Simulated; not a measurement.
# TiRh: further runs on a relaxed guess, part 2 of 2

The task, for TiRh: measure the bulk modulus from energies at several volumes.

DFT PBE, scalar-relativistic, plane waves, PAW.

## Step 7: The cell scaled to 1.06 of its volume

Contents of input.yaml:

```yaml
crystal:
  lattice:
    - [3.020120778, 0.0, 0.0]
    - [0.0, 3.020120778, 0.0]
    - [0.0, 0.0, 3.482877277]
  atoms:
    - { symbol: Ti, position: [0.5, 0.5, 0.5] }
    - { symbol: Rh, position: [0.0, 0.0, 0.0] }
basis:
  ecutwfc: 420
kpoints:
  mp_grid: { grid: [18, 18, 16] }
hamiltonian:
  xc: pbe
scf:
  occupations: { method: gaussian, width: 0.1 }
output:
  forces: true
  stress: true
  eigenvalues: true
relax:
  adjacent_minimum: "off"
  f_tol: 0.01
  max_steps: 30
  cell: { stress_tol: 0.1, fix: [volume] }
```

On the command line:

```bash
dft run input.yaml --threads 1 --pin off --max-ram 2560MiB --backend cpu --events-out ev --progress --plain --runs-dir out
```

Output (excerpt; [...] marks lines left out):

```text
Warning: RAYON_NUM_THREADS=1 ignored (pool sized by the plan → 1); use --threads N
[...]
Pseudopotentials: kind: paw
Pseudopotential: Ti, paw, valence charge 12, recommended cutoff 420 eV (normal), Ti.paw
Pseudopotential: Rh, paw, valence charge 17, recommended cutoff 420 eV (normal), Rh.paw
Functional definition: PBE
[...]
Crystal: 2 atoms, lattice volume = 31.768 Å³
Basis set: ecut = 420 eV, 611 PW (Γ), exchange–correlation on 48×48×48 points (8 copies of the dense FFT grid, shifted against one another)
Bands: 19, of which v1, the nominal top of the filled ones, is band 15 counted from 1 (14 counted from 0)
Symmetry: 16 space group operations
Space group: P4/mmm (ITA 123), of the structure as read, at distance tolerance 3.2e-5 Å
k-points: 495 of 5184
[...]
SCF iter   1: F=—  HF=-8903.984451 eV  |F-HF|=—  |Δ(HF+E_count)|=         —  Δρ=3.84e-3  dr2=1.55e-3  ethr=1.77e-3  ⟨swp⟩=4.2  Hψ=36401  notcnv=0
[...]
--- Stress (GPa, compression-positive) ---
       -9.719493       0.000000       0.000000
        0.000000      -9.719493      -0.000000
        0.000000      -0.000000      -9.702404
  P = ⅓ Tr σ = -9.7138 GPa (-97.138 kbar)
--- Band table (eV; the first three rows and the last of 495) ---
  k-point 0: bands = ["-61.5554", "-40.4019", "-29.4231", "-29.3958", "-29.3958", "-16.5990", "-16.5011", "-16.5011", "10.0233", "12.3785", "12.5248", "14.8914", "14.8914", "15.6191", "17.3315", "18.2935", "19.4577", "19.5563", "19.5563"]
[...]
--- Relaxed structure (2 steps of the walk, 2 accepted, 1 SCFs on fresh bases) ---
  F+E_penalty+E_count = -8903.98481383 eV   max|allowed force component| = 5.995e-29 eV/Å   (the final SCF, on the basis selected at the relaxed cell)
  cell:  # Å, volume = 31.7678 Å³
    - [3.022105534277441, -4.591372627516496e-35, 0.0]
    - [-4.591372627516496e-35, 3.022105534277441, 0.0]
    - [0.0, 0.0, 3.478304046496743]
  atoms:
    - { symbol: Ti, position: [0.49999999999999994, 0.49999999999999994, 0.5] }
    - { symbol: Rh, position: [2.491014233624348e-37, 3.113767792030435e-38, 0.0] }
```

Run time: 1.7 min. Hardware: 1 thread of Intel Xeon at 2.50GHz (Skylake/Cascade Lake), shared host; peak memory 0.59 GiB.

Relaxation path:

| step | E - E(step 1) (eV/cell) | largest force component (eV/Å) | pressure (GPa) | volume (Å³) |
| --- | --- | --- | --- | --- |
| 1 | 0.0000 | 0.0000 | -9.72 | 31.77 |
| 2 | 0.0000 | 0.0000 | -9.71 | 31.77 |
| 3 | 0.0000 | 0.0000 | -9.71 | 31.77 |

Step 1 is the start. Step 3 repeats the geometry before it on a plane-wave basis chosen anew for that cell, so its energy need not be comparable with the rows above.

|  | before | after | change |
| --- | --- | --- | --- |
| a (Å) | 3.020 | 3.022 | +0.1 % |
| b (Å) | 3.020 | 3.022 | +0.1 % |
| c (Å) | 3.483 | 3.478 | -0.1 % |
| volume (Å³/atom) | 15.88 | 15.88 | 0.0 % |
| shortest distance (Å) | 2.756 | 2.755 | 0.0 % |
| space group (0.01 Å) | P4/mmm | P4/mmm | same |

Forces and stress were held to the start's 16 operations: a distortion of lower symmetry was not tested.

## Step 8: Changed: mp_grid.grid [22, 22, 20], occupations.method methfessel_paxton, occupations.width 0.025, n_extra_bands 16

Changes to input.yaml since step 7:

```diff
@@ -11,3 +11,3 @@
 kpoints:
-  mp_grid: { grid: [18, 18, 16] }
+  mp_grid: { grid: [22, 22, 20] }
 hamiltonian:
@@ -15,7 +15,8 @@
 scf:
-  occupations: { method: gaussian, width: 0.1 }
+  occupations: { method: methfessel_paxton, width: 0.025 }
+  n_extra_bands: 16
 output:
   forces: true
+  eigenvalues: true
   stress: true
-  eigenvalues: true
 relax:
```

On the command line:

```bash
dft run input.yaml --threads 1 --pin off --max-ram 2560MiB --backend cpu --events-out ev --progress --plain --runs-dir out
```

Output (excerpt; [...] marks lines left out):

```text
Warning: RAYON_NUM_THREADS=1 ignored (pool sized by the plan → 1); use --threads N
scf.n_extra_bands = 16 over 15 filled bands (N_el = 29.0): the run solves 31 bands
[...]
Pseudopotentials: kind: paw
Pseudopotential: Ti, paw, valence charge 12, recommended cutoff 420 eV (normal), Ti.paw
Pseudopotential: Rh, paw, valence charge 17, recommended cutoff 420 eV (normal), Rh.paw
Functional definition: PBE
[...]
Crystal: 2 atoms, lattice volume = 31.768 Å³
Basis set: ecut = 420 eV, 611 PW (Γ), exchange–correlation on 48×48×48 points (8 copies of the dense FFT grid, shifted against one another)
Bands: 31, of which v1, the nominal top of the filled ones, is band 15 counted from 1 (14 counted from 0)
Symmetry: 16 space group operations
Space group: P4/mmm (ITA 123), of the structure as read, at distance tolerance 3.2e-5 Å
k-points: 858 of 9680
[...]
E sigma→0 (E₀):  -8903.976707 eV
Entropy (-TS):   -0.000015 eV (-0.007 meV/atom)
Fermi energy:    17.121010 eV
[...]
--- Forces (eV/Å), atoms counted from 1 ---
  atom   1  Ti     0.00000000     0.00000000     0.00000000
  atom   2  Rh     0.00000000     0.00000000     0.00000000
[...]
--- Stress (GPa, compression-positive) ---
       -9.742620       0.000000       0.000000
        0.000000      -9.742620       0.000000
        0.000000       0.000000      -9.814758
  P = ⅓ Tr σ = -9.7667 GPa (-97.667 kbar)
--- Band table (eV; the first three rows and the last of 858) ---
[...]
--- Relaxed structure (2 steps of the walk, 2 accepted, 1 SCFs on fresh bases) ---
  F+E_penalty+E_count = -8903.97671086 eV   max|allowed force component| = 7.889e-30 eV/Å   (the final SCF, on the basis selected at the relaxed cell)
  cell:  # Å, volume = 31.7678 Å³
    - [3.0244746297318583, -4.591372627516496e-35, 0.0]
    - [-4.591372627516496e-35, 3.0244746297318583, 0.0]
    - [0.0, 0.0, 3.4728570132664283]
  atoms:
    - { symbol: Ti, position: [0.5, 0.5, 0.5] }
    - { symbol: Rh, position: [4.982028467248696e-37, 6.22753558406087e-38, 0.0] }
```

Wall time 3.2 min (1 thread of Intel Xeon at 2.50GHz (Skylake/Cascade Lake), shared host); peak memory 0.94 GiB.

```csv
run,ending,energy change,pressure (GPa),gap (eV),force (eV/Å),cycles,time
step 7,converged,0,-9.7,0.00,0.00,-,1.7 min
variant,converged,+0.5 meV/atom (σ→0),-9.8,0.00,0.00,13,3.2 min
```

Changing the k-point mesh, smearing and band count leaves the energy as it was (+0.5 meV/atom). Cost: 3.2 min against 1.7 min.

## Step 9: Point at V/V0 = 0.91

Changes to input.yaml since step 7:

```diff
@@ -2,5 +2,5 @@
   lattice:
-    - [3.020120778, 0.0, 0.0]
-    - [0.0, 3.020120778, 0.0]
-    - [0.0, 0.0, 3.482877277]
+    - [2.8668453522, 0.0, 0.0]
+    - [0.0, 2.8668453522, 0.0]
+    - [0.0, 0.0, 3.3182858034]
   atoms:
@@ -20,2 +20,6 @@
   eigenvalues: true
+  write_density: true
+  write_potential: true
+  elf: true
+  volumetric_format: npy
 relax:
```

On the command line:

```bash
dft run input.yaml --threads 1 --pin off --max-ram 2560MiB --backend cpu --events-out ev --progress --plain --runs-dir out
```

Output (excerpt; [...] marks lines left out):

```text
Warning: RAYON_NUM_THREADS=1 ignored (pool sized by the plan → 1); use --threads N
[...]
Pseudopotentials: kind: paw
Pseudopotential: Ti, paw, valence charge 12, recommended cutoff 420 eV (normal), Ti.paw
Pseudopotential: Rh, paw, valence charge 17, recommended cutoff 420 eV (normal), Rh.paw
Functional definition: PBE
[...]
Crystal: 2 atoms, lattice volume = 27.272 Å³
Basis set: ecut = 420 eV, 527 PW (Γ), exchange–correlation on 40×40×48 points (8 copies of the dense FFT grid, shifted against one another)
Bands: 19, of which v1, the nominal top of the filled ones, is band 15 counted from 1 (14 counted from 0)
Symmetry: 16 space group operations
Space group: P4/mmm (ITA 123), of the structure as read, at distance tolerance 3.0e-5 Å
k-points: 495 of 5184
[...]
SCF iter   1: F=—  HF=-8903.871534 eV  |F-HF|=—  |Δ(HF+E_count)|=         —  Δρ=5.19e-3  dr2=2.63e-3  ethr=1.77e-3  ⟨swp⟩=4.2  Hψ=36670  notcnv=0
[...]
  atom   2  Rh     0.00000000     0.00000000     0.00000000
[...]
--- Stress (GPa, compression-positive) ---
       22.062104       0.000000       0.000000
        0.000000      22.062104       0.000000
        0.000000       0.000000      22.068527
  P = ⅓ Tr σ = 22.0642 GPa (220.642 kbar)
--- Band table (eV; the first three rows and the last of 495) ---
  k-point 0: bands = ["-58.4720", "-36.6676", "-26.3776", "-26.2906", "-26.2906", "-12.8846", "-12.7215", "-12.7215", "12.7920", "14.7131", "14.9103", "17.8828", "17.8828", "18.8477", "20.7616", "22.0309", "23.4789", "23.6201", "23.6201"]
[...]
--- Relaxed structure (2 steps of the walk, 2 accepted, 1 SCFs on fresh bases) ---
  F+E_penalty+E_count = -8903.87161371 eV   max|allowed force component| = 1.578e-30 eV/Å   (the final SCF, on the basis selected at the relaxed cell)
  cell:  # Å, volume = 27.2723 Å³
    - [2.8647162313849837, 2.2928764710617605e-35, 0.0]
    - [2.2928764710617605e-35, 2.8647162313849837, 0.0]
    - [0.0, 0.0, 3.323220083969211]
  atoms:
    - { symbol: Ti, position: [0.5, 0.5, 0.49999999999999994] }
    - { symbol: Rh, position: [0.0, 0.0, 0.0] }
```

Wall time 92 s (1 thread of Intel Xeon at 2.50GHz (Skylake/Cascade Lake), shared host); peak memory 0.56 GiB.

Step by step:

| step | energy from step 1 (eV/cell) | largest force component (eV/Å) | pressure (GPa) | volume (Å³) |
| --- | --- | --- | --- | --- |
| 1 | 0.0000 | 0.0000 | 22.07 | 27.27 |
| 2 | 0.0000 | 0.0000 | 22.06 | 27.27 |
| 3 | 0.0000 | 0.0000 | 22.06 | 27.27 |

Step 1 is the start. Step 3 repeats the geometry before it on a plane-wave basis chosen anew for that cell, so its energy need not be comparable with the rows above.

|  | before | after | change |
| --- | --- | --- | --- |
| a (Å) | 2.867 | 2.865 | -0.1 % |
| b (Å) | 2.867 | 2.865 | -0.1 % |
| c (Å) | 3.318 | 3.323 | +0.1 % |
| volume (Å³/atom) | 13.64 | 13.64 | 0.0 % |
| shortest distance (Å) | 2.620 | 2.620 | 0.0 % |
| space group (0.01 Å) | P4/mmm | P4/mmm | same |

The run keeps the 16 symmetry operations of the start, so it could not have lowered the symmetry.

Density in a lattice plane of the grid's cell (edges 2.86 and 3.32 Å, at 0.000 of the third edge), which holds Rh.

Ten even steps from ' ' (0.21 e/Å³) to '@' (15.13 e/Å³):
```
@@%%**++--..                  ..--++**%%
****++--::..                  ..::--++**
====--::..                      ..::--==
::::....                          ....::
..                                      
                                        
                                        
                                        
                                        
                                        
                                        
                                        
                                        
                                        
..                                      
::::....                          ....::
====--::..                      ..::--==
****++--::..                  ..::--++**
@@%%**++--..                  ..--++**%%
@@@@##++--..                  ..--++##@@
```
Columns run along the first of these edges and rows up along the second, over one cell in 20 and 20 even steps from the bottom left corner. Atoms in the plane (fractional): Rh at (0.00, 0.00).

ELF in the same plane.

Ten even steps from ' ' (0.22) to '@' (0.77):
```
@@@@@@%%##==::    ..::..    ::==##%%@@@@
@@@@@@%%**--..    ::::::    ..--**%%@@@@
%%%%##**++::..  ..::::::..  ..::++**##%%
****++==--......::------::......--==++**
----::::......::::------::::......::::--
        ....::::----------::::....      
      ....::::::::::::::::::::::....    
......::::::::::..........::::::::::....
::::::::::::::..          ..::::::::::::
::::::::::::....          ....::::::::::
::::::::::::::..          ..::::::::::::
......::::::::::..........::::::::::....
      ....::::::::::::::::::::::....    
        ....::::----------::::....      
----::::......::::------::::......::::--
****++==--......::------::......--==++**
%%%%##**++::..  ..::::::..  ..::++**##%%
@@@@@@%%**--..    ::::::    ..--**%%@@@@
@@@@@@%%##==::    ..::..    ::==##%%@@@@
@@@@@@@@##==::    ......    ::==##@@@@@@
```
Columns run along the first of these edges and rows up along the second, over one cell in 20 and 20 even steps from the bottom left corner. Atoms in the plane (fractional): Rh at (0.00, 0.00).

Both are smooth fields of the valence electrons: close to the nuclei they are not physical.

## Step 10: A further run, with the input changed

Contents of input.yaml:

```yaml
crystal:
  lattice:
    - [2.8647162314, 0.0, 0.0]
    - [0.0, 2.8647162314, 0.0]
    - [0.0, 0.0, 3.323220084]
  atoms:
    - { symbol: Ti, position: [0.5, 0.5, 0.5], spin: 2.0 }
    - { symbol: Rh, position: [0.0, 0.0, 0.0] }
basis:
  ecutwfc: 420
kpoints:
  mp_grid: { grid: [18, 18, 16] }
hamiltonian:
  xc: pbe
scf:
  occupations: { method: gaussian, width: 0.1 }
  max_iter: 60
output:
  forces: true
  eigenvalues: true
  stress: true
```

On the command line:

```bash
dft run input.yaml --threads 1 --pin off --max-ram 2560MiB --backend cpu --events-out ev --progress --plain --runs-dir out
```

Output:

```text
Error: inconsistent input (magnetization.spin_polarized): false but per-atom `spin:`, `per_species`, `initial_magnetization`, `magnetic_field`, or `spin_locking` is set
```

Wall time 0.04 s (1 thread of Intel Xeon at 2.50GHz (Skylake/Cascade Lake), shared host); peak memory 0.037 GiB.

## Step 11: Why it ended so

The program refused the input before any cycle. Its message: «inconsistent input (magnetization.spin_polarized): false but per-atom `spin:`, `per_species`, `initial_magnetization`, `magnetic_field`, or `spin_locking` is set»

The atoms carry spins in the input while the run has one spin channel.

Fix: switch spin polarisation on, or remove the moments.

## Step 12: Point at V/V0 = 1.10

Changes to input.yaml since step 9:

```diff
@@ -2,5 +2,5 @@
   lattice:
-    - [2.8668453522, 0.0, 0.0]
-    - [0.0, 2.8668453522, 0.0]
-    - [0.0, 0.0, 3.3182858034]
+    - [3.059651057, 0.0, 0.0]
+    - [0.0, 3.059651057, 0.0]
+    - [0.0, 0.0, 3.521517211]
   atoms:
@@ -20,6 +20,2 @@
   eigenvalues: true
-  write_density: true
-  write_potential: true
-  elf: true
-  volumetric_format: npy
 relax:
```

On the command line:

```bash
dft run input.yaml --threads 1 --pin off --max-ram 2560MiB --backend cpu --events-out ev --progress --plain --runs-dir out
```

Output (excerpt; [...] marks lines left out):

```text
[...]
relax step   3: F+E_penalty+E_count = -8903.89312275 eV  Δ(F+E_penalty+E_count) = -6.256e-7 eV  max|allowed force component| = 1.785e-29 eV/Å  Δτ_max = 0.0000 Å  P = -14.610 GPa  Ω = 32.967 Å³  fix = [volume]  reactions: volume -14.610 GPa  stress off target by 2.92e-3 GPa on what of the [...]
SCF converged after 7 iterations
Free energy (F): -8903.893123 eV
[...]
E sigma→0 (E₀):  -8903.885631 eV
Entropy (-TS):   -0.014983 eV (-7.491 meV/atom)
Fermi energy:    16.346129 eV
[...]
--- Forces (eV/Å), atoms counted from 1 ---
  atom   1  Ti     0.00000000    -0.00000000     0.00000000
  atom   2  Rh    -0.00000000     0.00000000     0.00000000
[...]
--- Stress (GPa, compression-positive) ---
      -14.611243       0.000000       0.000000
        0.000000     -14.611243       0.000000
        0.000000       0.000000     -14.606869
  P = ⅓ Tr σ = -14.6098 GPa (-146.098 kbar)
--- Band table (eV; the first three rows and the last of 495) ---
  k-point 0: bands = ["-62.2379", "-41.2356", "-30.0998", "-30.0823", "-30.0823", "-17.4282", "-17.3421", "-17.3421", "9.4281", "11.8543", "11.9884", "14.2259", "14.2259", "14.9000", "16.5706", "17.4629", "18.5659", "18.6558", "18.6558"]
[...]
--- Relaxed structure (2 steps of the walk, 2 accepted, 1 SCFs on fresh bases) ---
  F+E_penalty+E_count = -8903.89312275 eV   max|allowed force component| = 1.785e-29 eV/Å   (the final SCF, on the basis selected at the relaxed cell)
  cell:  # Å, volume = 32.9666 Å³
    - [3.062898100779503, 0.0, 0.0]
    - [0.0, 3.062898100779503, 0.0]
    - [0.0, 0.0, 3.5140546972705407]
  atoms:
    - { symbol: Ti, position: [0.5, 0.5, 0.5] }
    - { symbol: Rh, position: [3.934129065104114e-36, 3.934129065104114e-36, 0.0] }
```

It took 1.7 min on 1 thread of Intel Xeon at 2.50GHz (Skylake/Cascade Lake), shared host; peak memory 0.59 GiB.

## Step 13: The cell scaled to 0.88 of its volume

Changes to input.yaml since step 12:

```diff
@@ -2,5 +2,5 @@
   lattice:
-    - [3.059651057, 0.0, 0.0]
-    - [0.0, 3.059651057, 0.0]
-    - [0.0, 0.0, 3.521517211]
+    - [2.8328834162, 0.0, 0.0]
+    - [0.0, 2.8328834162, 0.0]
+    - [0.0, 0.0, 3.2862923599]
   atoms:
```

On the command line:

```bash
dft run input.yaml --threads 1 --pin off --max-ram 2560MiB --backend cpu --events-out ev --progress --plain --runs-dir out
```

Output (excerpt; [...] marks lines left out):

```text
Warning: RAYON_NUM_THREADS=1 ignored (pool sized by the plan → 1); use --threads N
[...]
Pseudopotentials: kind: paw
Pseudopotential: Ti, paw, valence charge 12, recommended cutoff 420 eV (normal), Ti.paw
Pseudopotential: Rh, paw, valence charge 17, recommended cutoff 420 eV (normal), Rh.paw
Functional definition: PBE
[...]
Crystal: 2 atoms, lattice volume = 26.373 Å³
Basis set: ecut = 420 eV, 511 PW (Γ), exchange–correlation on 40×40×48 points (8 copies of the dense FFT grid, shifted against one another)
Bands: 19, of which v1, the nominal top of the filled ones, is band 15 counted from 1 (14 counted from 0)
Symmetry: 16 space group operations
Space group: P4/mmm (ITA 123), of the structure as read, at distance tolerance 3.0e-5 Å
k-points: 495 of 5184
[...]
SCF iter   1: F=—  HF=-8903.720621 eV  |F-HF|=—  |Δ(HF+E_count)|=         —  Δρ=5.80e-3  dr2=3.78e-3  ethr=1.77e-3  ⟨swp⟩=4.2  Hψ=36706  notcnv=0
[...]
  atom   2  Rh    -0.00000000    -0.00000000     0.00000000
[...]
--- Stress (GPa, compression-positive) ---
       32.140398       0.000000       0.000000
        0.000000      32.140398       0.000000
        0.000000       0.000000      32.171853
  P = ⅓ Tr σ = 32.1509 GPa (321.509 kbar)
--- Band table (eV; the first three rows and the last of 495) ---
  k-point 0: bands = ["-57.7333", "-35.7805", "-25.6505", "-25.5452", "-25.5452", "-12.0016", "-11.8194", "-11.8194", "13.4761", "15.2653", "15.4744", "18.5969", "18.5969", "19.6208", "21.5791", "22.9243", "24.4419", "24.5943", "24.5943"]
[...]
--- Relaxed structure (2 steps of the walk, 2 accepted, 1 SCFs on fresh bases) ---
  F+E_penalty+E_count = -8903.72026757 eV   max|allowed force component| = 1.440e-29 eV/Å   (the final SCF, on the basis selected at the relaxed cell)
  cell:  # Å, volume = 26.3732 Å³
    - [2.8316184333431194, 0.0, 0.0]
    - [0.0, 2.8316184333431194, 0.0]
    - [0.0, 0.0, 3.2892292189134853]
  atoms:
    - { symbol: Ti, position: [0.5, 0.5, 0.5] }
    - { symbol: Rh, position: [-6.63914000329224e-38, 0.0, 0.0] }
```

Wall time 73 s (1 thread of Intel Xeon at 2.50GHz (Skylake/Cascade Lake), shared host); peak memory 0.55 GiB.

Relaxation path:

```
step  energy from step 1 (eV/cell)  largest force component (eV/Å)  pressure (GPa)  volume (Å³)
   1                        0.0000                          0.0000           32.16        26.37
   2                        0.0000                          0.0000           32.15        26.37
   3                        0.0000                          0.0000           32.15        26.37
```

Step 1 is the start. Step 3 repeats the geometry before it on a plane-wave basis chosen anew for that cell, so its energy need not be comparable with the rows above.

|  | before | after | change |
| --- | --- | --- | --- |
| a (Å) | 2.833 | 2.832 | 0.0 % |
| b (Å) | 2.833 | 2.832 | 0.0 % |
| c (Å) | 3.286 | 3.289 | +0.1 % |
| volume (Å³/atom) | 13.19 | 13.19 | 0.0 % |
| shortest distance (Å) | 2.591 | 2.591 | 0.0 % |
| space group (0.01 Å) | P4/mmm | P4/mmm | same |

Forces and stress were held to the start's 16 operations: a distortion of lower symmetry was not tested.

## Step 14: Fit of the equation of state

```csv
volume (Å³/atom),energy above the lowest point (meV/atom),pressure (GPa),gap on the mesh (eV)
13.187,160.6,32.15,0.00
13.636,85.0,22.06,0.00
14.086,35.6,13.49,0.00
14.535,8.3,6.20,0.00
14.985,0.0,0.00,0.00
15.434,7.7,-5.25,0.00
15.884,29.0,-9.71,0.00
16.483,75.0,-14.61,0.00
```

## Step 15: Results

This closing draws on all 2 parts.

| quantity | value |
| --- | --- |
| equilibrium volume of the fit | 14.98 Å³/atom |
| bulk modulus | 190 GPa |
| its pressure derivative | 4.4 |

**Reading.** The fit puts the minimum at 14.98 Å³/atom with B = 190 GPa and B' = 4.4.
